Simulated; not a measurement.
# Sn2Ge60P2 defect cell: relaxing cell and atoms, part 3 of 4

The task, for Sn2Ge60P2 defect cell: 4 runs in a chain (relaxing cell and atoms).

DFT PBEsol, scalar-relativistic, plane waves, PAW, and further levels as typed in the inputs.

**4. Relaxing cell and atoms: r2SCAN**

Against the reference cell of the series, the lattice is replaced; atoms are rattled by 0.01 Å.

Input file input.yaml:

```yaml
crystal:
  lattice:
    - [11.349, 0.0, 0.0]
    - [0.0, 11.349, 0.0]
    - [0.0, 0.0, 11.349]
  atoms:
    - { symbol: Sn, position: [0.0003887809, 0.7497084588, 0.2521418373] }
    - { symbol: Sn, position: [-0.0002221272, 9.65811e-05, 0.5013943793] }
    - { symbol: P, position: [0.6241988436, 0.1244786883, 0.1251653037] }
    - { symbol: P, position: [-0.0002906599, 0.2489490135, 0.7498194762] }
    - { symbol: Ge, position: [-0.0003161767, 0.0005317399, -0.0014669033] }
    - { symbol: Ge, position: [-0.0006169522, 0.2510145308, 0.2516365592] }
    - { symbol: Ge, position: [0.2486684469, 0.0005681976, 0.2491359522] }
    - { symbol: Ge, position: [0.2492449968, 0.2492317568, -0.0003722865] }
    - { symbol: Ge, position: [0.1258779979, 0.1256277392, 0.1250521141] }
    - { symbol: Ge, position: [0.1246798741, 0.3750028979, 0.374906661] }
    - { symbol: Ge, position: [0.375698787, 0.1244435002, 0.3749945414] }
    - { symbol: Ge, position: [0.3749109458, 0.3749539095, 0.1252195944] }
    - { symbol: Ge, position: [0.2501741652, 0.0011761817, 0.7499234509] }
    - { symbol: Ge, position: [0.2513759206, 0.2497305022, 0.4995790542] }
    - { symbol: Ge, position: [0.1250887639, 0.1253131892, 0.6252375649] }
    - { symbol: Ge, position: [0.126138394, 0.3760039149, 0.8754356687] }
    - { symbol: Ge, position: [0.3747036424, 0.1249113452, 0.8762453943] }
    - { symbol: Ge, position: [0.3751949547, 0.373845032, 0.6243924] }
    - { symbol: Ge, position: [-0.0005088671, 0.5010152478, -9.44259e-05] }
    - { symbol: Ge, position: [0.251991459, 0.5005785703, 0.2501099716] }
    - { symbol: Ge, position: [0.2496160861, 0.7508566211, -0.000212099] }
    - { symbol: Ge, position: [0.1242738361, 0.6255006016, 0.1250112418] }
    - { symbol: Ge, position: [0.1260477229, 0.8749351544, 0.3724802291] }
    - { symbol: Ge, position: [0.3756955383, 0.623345457, 0.3763558517] }
    - { symbol: Ge, position: [0.376604868, 0.8746237277, 0.1239737405] }
    - { symbol: Ge, position: [-0.0012310107, 0.5007689264, 0.4998219066] }
    - { symbol: Ge, position: [-0.0005272358, 0.7497855144, 0.7518402632] }
    - { symbol: Ge, position: [0.2503056827, 0.500657086, 0.7506845604] }
    - { symbol: Ge, position: [0.2508973664, 0.7509351938, 0.4993739832] }
    - { symbol: Ge, position: [0.1248103905, 0.6243296675, 0.6243733693] }
    - { symbol: Ge, position: [0.1260058223, 0.8745578857, 0.874930257] }
    - { symbol: Ge, position: [0.3743895265, 0.6244771321, 0.875694544] }
    - { symbol: Ge, position: [0.3746075161, 0.8745751871, 0.6254348909] }
    - { symbol: Ge, position: [0.5004409969, 0.0006982312, 0.0001504665] }
    - { symbol: Ge, position: [0.4984547177, 0.2505553762, 0.2504390953] }
    - { symbol: Ge, position: [0.7508971166, -0.000745853, 0.2522211716] }
    - { symbol: Ge, position: [0.7489141016, 0.2506405439, 4.04928e-05] }
    - { symbol: Ge, position: [0.6245707704, 0.3757191227, 0.3747520221] }
    - { symbol: Ge, position: [0.8729420021, 0.1239714702, 0.3754032585] }
    - { symbol: Ge, position: [0.8769719496, 0.3736948108, 0.1249850689] }
    - { symbol: Ge, position: [0.501278292, 0.0005347346, 0.4996690274] }
    - { symbol: Ge, position: [0.4987470927, 0.2484305654, 0.7493409941] }
    - { symbol: Ge, position: [0.7496753815, -0.0019817765, 0.7485076438] }
    - { symbol: Ge, position: [0.7502675553, 0.2496396226, 0.4993348924] }
    - { symbol: Ge, position: [0.6246409206, 0.124283968, 0.6258172669] }
    - { symbol: Ge, position: [0.6264450208, 0.376827135, 0.8756254277] }
    - { symbol: Ge, position: [0.8756583422, 0.1262891845, 0.8765318079] }
    - { symbol: Ge, position: [0.8762910432, 0.3760681852, 0.6244407855] }
    - { symbol: Ge, position: [0.4985904498, 0.50077289, -8.2679e-05] }
    - { symbol: Ge, position: [0.4999509463, 0.7492163003, 0.2488536863] }
    - { symbol: Ge, position: [0.7512354979, 0.5004098167, 0.2490615626] }
    - { symbol: Ge, position: [0.7503440132, 0.750269275, 0.0004598198] }
    - { symbol: Ge, position: [0.6269678129, 0.6249694228, 0.1238724794] }
    - { symbol: Ge, position: [0.625032199, 0.8744304727, 0.3754833623] }
    - { symbol: Ge, position: [0.8751855163, 0.6253053148, 0.3745003514] }
    - { symbol: Ge, position: [0.8753645068, 0.8745503956, 0.1254557753] }
    - { symbol: Ge, position: [0.4997347739, 0.4990145331, 0.5004392666] }
    - { symbol: Ge, position: [0.499377836, 0.751272254, 0.7503903042] }
    - { symbol: Ge, position: [0.7504121114, 0.5000892984, 0.7499477029] }
    - { symbol: Ge, position: [0.7478969973, 0.7510768971, 0.4992828337] }
    - { symbol: Ge, position: [0.6258425957, 0.6244373861, 0.6248738863] }
    - { symbol: Ge, position: [0.6248024585, 0.8740849456, 0.8748487012] }
    - { symbol: Ge, position: [0.8754197252, 0.6246350531, 0.873886172] }
    - { symbol: Ge, position: [0.8744949198, 0.8752201228, 0.6260108398] }
scf:
  occupations: { method: gaussian, width: 0.05 }
output:
  forces: true
  stress: false
  eigenvalues: true
hamiltonian:
  xc: r2scan
relax:
  f_tol: 0.01
  max_steps: 80
  cell: { stress_tol: 0.03, fix: [shape] }
kpoints:
  mp_grid: { grid: [2, 2, 2] }
```

The run is started by

```
$ dft run input.yaml --threads 8 --pin off --max-ram 24576MiB --backend cpu --events-out ev --progress --plain --runs-dir out
```

Output:

```text
Warning: RAYON_NUM_THREADS=8 ignored (pool sized by the plan → 8); use --threads N
Engine: dft, x86_64-unknown-linux-gnu
Pseudopotentials: kind: paw
Pseudopotential: Sn, paw, valence charge 14, recommended cutoff 500 eV (meta_gga), Sn.paw
Pseudopotential: P, paw, valence charge 5, recommended cutoff 500 eV (meta_gga), P.paw
Pseudopotential: Ge, paw, valence charge 14, recommended cutoff 500 eV (meta_gga), Ge.paw
Functional definition: r2SCAN
  parameter k0 = 0.174
  parameter k1 = 0.065
  parameter a1 = 4.9479
  exchange = r2scan_x(k0 = k0, k1 = k1, a1 = a1)
  correlation = r2scan_c
Crystal: 64 atoms, lattice volume = 1461.749 Å³
Basis set: ecut = 500 eV, 37193 PW (Γ), exchange–correlation on 360×360×360 points (64 copies of the dense FFT grid, shifted against one another)
Bands: 527, of which v1, the nominal top of the filled ones, is band 439 counted from 1 (438 counted from 0)
Symmetry: 1 space group operations
Space group: P1 (ITA 1), of the structure as read, at distance tolerance 1.1e-4 Å
k-points: 8
Non-local potential: Sn, projectors of the file, l = 0: 2, l = 1: 2, l = 2: 2, l = 3: 2
Non-local potential: P, projectors of the file, l = 0: 2, l = 1: 2, l = 2: 2
Non-local potential: Ge, projectors of the file, l = 0: 2, l = 1: 2, l = 2: 3, l = 3: 1
PAW form: soft (Blöchl's): semilocal exchange-correlation on the pseudo side does not see the compensation charge
PAW frozen core: Sn, regenerated for the run's functional (the file was generated under x = pbe(κ = 0.804, μ = 0.2195149727645171), c = pbe(β = 0.06672455060314922))
PAW frozen core: P, regenerated for the run's functional (the file was generated under x = pbe(κ = 0.804, μ = 0.2195149727645171), c = pbe(β = 0.06672455060314922))
PAW frozen core: Ge, regenerated for the run's functional (the file was generated under x = pbe(κ = 0.804, μ = 0.2195149727645171), c = pbe(β = 0.06672455060314922))
PAW one-centre angular grid: Sn, 590 points (default); XC on 249 of its mesh's 2787 points in the sphere
PAW one-centre angular grid: P, 302 points (default); XC on 160 Gauss nodes
PAW one-centre angular grid: Ge, 590 points (default); XC on 160 Gauss nodes
Initial density: superposition of atomic densities (neutral atoms: chi_scale 0, normalization atom), corrected by the library's trained network
Initial wavefunctions: pseudopotential atomic-orbital guess
Functional: x = r2scan, c = r2scan; τ floored in thin density (d = 2e-4 eV/Å³)
SCF iter   1: F=—  HF=-271766.727722 eV  |F-HF|=—  |Δ(HF+E_count)|=         —  Δρ=6.07e-3  dr2=2.27e-1  dr2_τ=1.49e-1  ethr=1.77e-3  ⟨swp⟩=6.8  Hψ=15565  notcnv=0  defer=31
preconditioner: auto → LDOS  [metal: Δε(μ)=0.020 eV  Ē_g=23.047 eV  σ=0.050 eV  W_gap=0.22  n_scr=388 (ndim 8)  ℏωp=28.8 eV  f_vac=0.069  D(μ)=10.07/eV (n_scr^D=32)  β→1.0]
SCF iter   2: F=—  HF=-271767.400749 eV  |F-HF|=—  |Δ(HF+E_count)|=   6.73e-1  Δρ=5.42e-3  dr2=2.57e-1  dr2_τ=3.47e-3  ethr=2.59e-5  ⟨swp⟩=3.0  Hψ=8963  notcnv=0  defer=645
SCF iter   3: F=—  HF=-271766.996270 eV  |F-HF|=—  |Δ(HF+E_count)|=   4.04e-1  Δρ=2.62e-4  dr2=1.07e-3  dr2_τ=2.93e-5  ethr=2.59e-5  ⟨swp⟩=2.0  Hψ=7142  notcnv=0  defer=645
SCF iter   4: F=—  HF=-271766.996619 eV  |F-HF|=—  |Δ(HF+E_count)|=   3.49e-4  Δρ=1.19e-4  dr2=3.45e-4  dr2_τ=2.14e-6  ethr=1.22e-7  ⟨swp⟩=3.0  Hψ=7368  notcnv=0  defer=645
SCF iter   5: F=—  HF=-271766.996493 eV  |F-HF|=—  |Δ(HF+E_count)|=   1.27e-4  Δρ=3.07e-5  dr2=3.02e-5  dr2_τ=2.45e-7  ethr=3.93e-8  ⟨swp⟩=2.0  Hψ=7088  notcnv=0  defer=645
SCF iter   6: F=—  HF=-271766.996626 eV  |F-HF|=—  |Δ(HF+E_count)|=   1.33e-4  Δρ=1.01e-5  dr2=2.77e-6  dr2_τ=2.80e-8  ethr=3.44e-9  ⟨swp⟩=2.4  Hψ=7654  notcnv=0  defer=645
SCF iter   7: F=—  HF=-271766.996625 eV  |F-HF|=—  |Δ(HF+E_count)|=   3.46e-7  Δρ=3.30e-6  dr2=3.15e-7  dr2_τ=2.76e-9  ethr=3.16e-10  ⟨swp⟩=2.9  Hψ=7155  notcnv=0  defer=645
SCF iter   8: F=-271766.996625 eV  HF=-271766.996625 eV  |F-HF|=4.86e-8  |Δ(HF+E_count)|=   1.34e-7  Δρ=1.48e-6  dr2=8.51e-8  dr2_τ=9.28e-10  ethr=1.14e-11  ⟨swp⟩=12.6  Hψ=22921  notcnv=0
[... 125 lines left out ...]
    - { symbol: Ge, position: [0.25213757358108435, 0.0006801365237273027, 0.7540295866081799] }
    - { symbol: Ge, position: [0.2521523288970022, 0.2536199633724068, 0.500286113990582] }
    - { symbol: Ge, position: [0.13007150869685605, 0.13454714813510538, 0.6335621288063724] }
    - { symbol: Ge, position: [0.12361627674272867, 0.37332062977468444, 0.8729036069463098] }
    - { symbol: Ge, position: [0.3773187290814046, 0.1263638458713697, 0.8770556166886931] }
    - { symbol: Ge, position: [0.3765089596065768, 0.3763405875289588, 0.6246099709369969] }
    - { symbol: Ge, position: [-0.0020641636196134126, 0.4964265016008386, -0.0030657113479610745] }
    - { symbol: Ge, position: [0.25283791272385464, 0.49750333031465344, 0.24978403634051785] }
    - { symbol: Ge, position: [0.2525841015151385, 0.7499108384199449, -0.002086395281175347] }
    - { symbol: Ge, position: [0.13150021937863038, 0.6165268214882589, 0.11682355153359068] }
    - { symbol: Ge, position: [0.13870862380666713, 0.8754512044050774, 0.37574806937185656] }
    - { symbol: Ge, position: [0.37606872882695014, 0.623727236872928, 0.37515847480794645] }
    - { symbol: Ge, position: [0.37676375786745053, 0.8751018288067235, 0.12567394950689026] }
    - { symbol: Ge, position: [0.0017643669420716968, 0.49751247691086814, 0.5028148372175254] }
    - { symbol: Ge, position: [1.7090268437428296e-5, 0.7478141305086088, 0.7519279772100452] }
    - { symbol: Ge, position: [0.24968266109378442, 0.4996816028032464, 0.7481657593166393] }
    - { symbol: Ge, position: [0.25444007292437637, 0.7482744406798071, 0.5018906262496154] }
    - { symbol: Ge, position: [0.12524039082692123, 0.62570394732518, 0.6248681631555856] }
    - { symbol: Ge, position: [0.12543528704464507, 0.874196690788039, 0.8749502543613527] }
    - { symbol: Ge, position: [0.375424457195861, 0.6247015111159191, 0.8740904868353518] }
    - { symbol: Ge, position: [0.375543225811062, 0.8753254977190792, 0.6261740137917916] }
    - { symbol: Ge, position: [0.5018375322670695, 0.0012714403078953578, 0.0021106533665692278] }
    - { symbol: Ge, position: [0.5008510024348296, 0.24803711407661236, 0.24944031943743242] }
    - { symbol: Ge, position: [0.7434512158996253, 0.004252366254137934, 0.24541110499845536] }
    - { symbol: Ge, position: [0.749249318698284, 0.24970580940706338, 0.0008349645878047482] }
    - { symbol: Ge, position: [0.6248344561941579, 0.37459797665991523, 0.37521238507101995] }
    - { symbol: Ge, position: [0.8672785878827541, 0.1330361188569102, 0.3667394419114856] }
    - { symbol: Ge, position: [0.8741788562743225, 0.37557918655547623, 0.12610052478321127] }
    - { symbol: Ge, position: [0.4996707809710462, -0.0003718920056521065, 0.5005685719203938] }
    - { symbol: Ge, position: [0.5001266132365667, 0.25016877710673896, 0.7495046333529823] }
    - { symbol: Ge, position: [0.74920383511383, 0.0002956203716522643, 0.7497081943988594] }
    - { symbol: Ge, position: [0.7488213212972672, 0.25074023358892633, 0.5010523756412728] }
    - { symbol: Ge, position: [0.6245661125462663, 0.12467565041368568, 0.6246764901952903] }
    - { symbol: Ge, position: [0.6232966315273241, 0.37456558831708187, 0.8760004226576861] }
    - { symbol: Ge, position: [0.8766381199036299, 0.1268959421892764, 0.8727011820628315] }
    - { symbol: Ge, position: [0.8773249910713062, 0.37253059138293326, 0.6280735642489225] }
    - { symbol: Ge, position: [0.49989486427746666, 0.5007938429140476, 0.00018801735887541732] }
    - { symbol: Ge, position: [0.49989046088716754, 0.7492164319238759, 0.25028005138278603] }
    - { symbol: Ge, position: [0.747999470748026, 0.4988938919449422, 0.250791704950738] }
    - { symbol: Ge, position: [0.7480932683074275, 0.7499931038433869, -0.0018312983932656304] }
    - { symbol: Ge, position: [0.6250715662572125, 0.6253310911712104, 0.12537480162732673] }
    - { symbol: Ge, position: [0.6230359978347303, 0.875502914754404, 0.3743943587019984] }
    - { symbol: Ge, position: [0.8685075002986924, 0.6178542588380633, 0.3827970402123028] }
    - { symbol: Ge, position: [0.8674226871640716, 0.8837784306181805, 0.1159078190983585] }
    - { symbol: Ge, position: [0.499965880547963, 0.49955703058936846, 0.4994084835210963] }
    - { symbol: Ge, position: [0.49975848087450053, 0.7507933522426828, 0.750822853522562] }
    - { symbol: Ge, position: [0.75094302505802, 0.4986349854889044, 0.7523791430012109] }
    - { symbol: Ge, position: [0.7457048579638721, 0.7478187576835439, 0.5017094988225914] }
    - { symbol: Ge, position: [0.6231887983870211, 0.6231129173613078, 0.6262402044937453] }
    - { symbol: Ge, position: [0.6252740664515447, 0.8763081479445549, 0.8757343346974295] }
    - { symbol: Ge, position: [0.8751042980000205, 0.6244664433853134, 0.8760663674985351] }
    - { symbol: Ge, position: [0.8685539049952896, 0.8672137168279179, 0.6310895512176095] }
```

It took 12 min on 8 threads of Intel Xeon Platinum 8488C (Sapphire Rapids), shared host; peak memory 18 GiB.

Step by step:

```
step  E - E(step 1) (eV/cell)  largest force component (eV/Å)  pressure (GPa)  volume (Å³)
   1                   0.0000                          1.8820            1.65      1461.75
   2                  -1.1564                          0.3414           -0.18      1492.59
   3                  -1.2256                          0.1508            0.09      1487.54
   4                  -1.2410                          0.0124            0.00      1489.16
   5                  -1.2411                          0.0033            0.00      1489.13
   6                  -1.2494                          0.0034            0.00      1489.13
```

Step 1 is the start. Step 6 repeats the geometry before it on a plane-wave basis chosen anew for that cell, so its energy need not be comparable with the rows above.

|  | before | after | change |
| --- | --- | --- | --- |
| a (Å) | 11.349 | 11.419 | +0.6 % |
| b (Å) | 11.349 | 11.419 | +0.6 % |
| c (Å) | 11.349 | 11.419 | +0.6 % |
| volume (Å³/atom) | 22.84 | 23.27 | +1.9 % |
| shortest distance (Å) | 2.424 | 2.404 | -0.8 % |
| space group (0.01 Å) | P1 | P1 | same |

(Continued in part 4 of 4.)
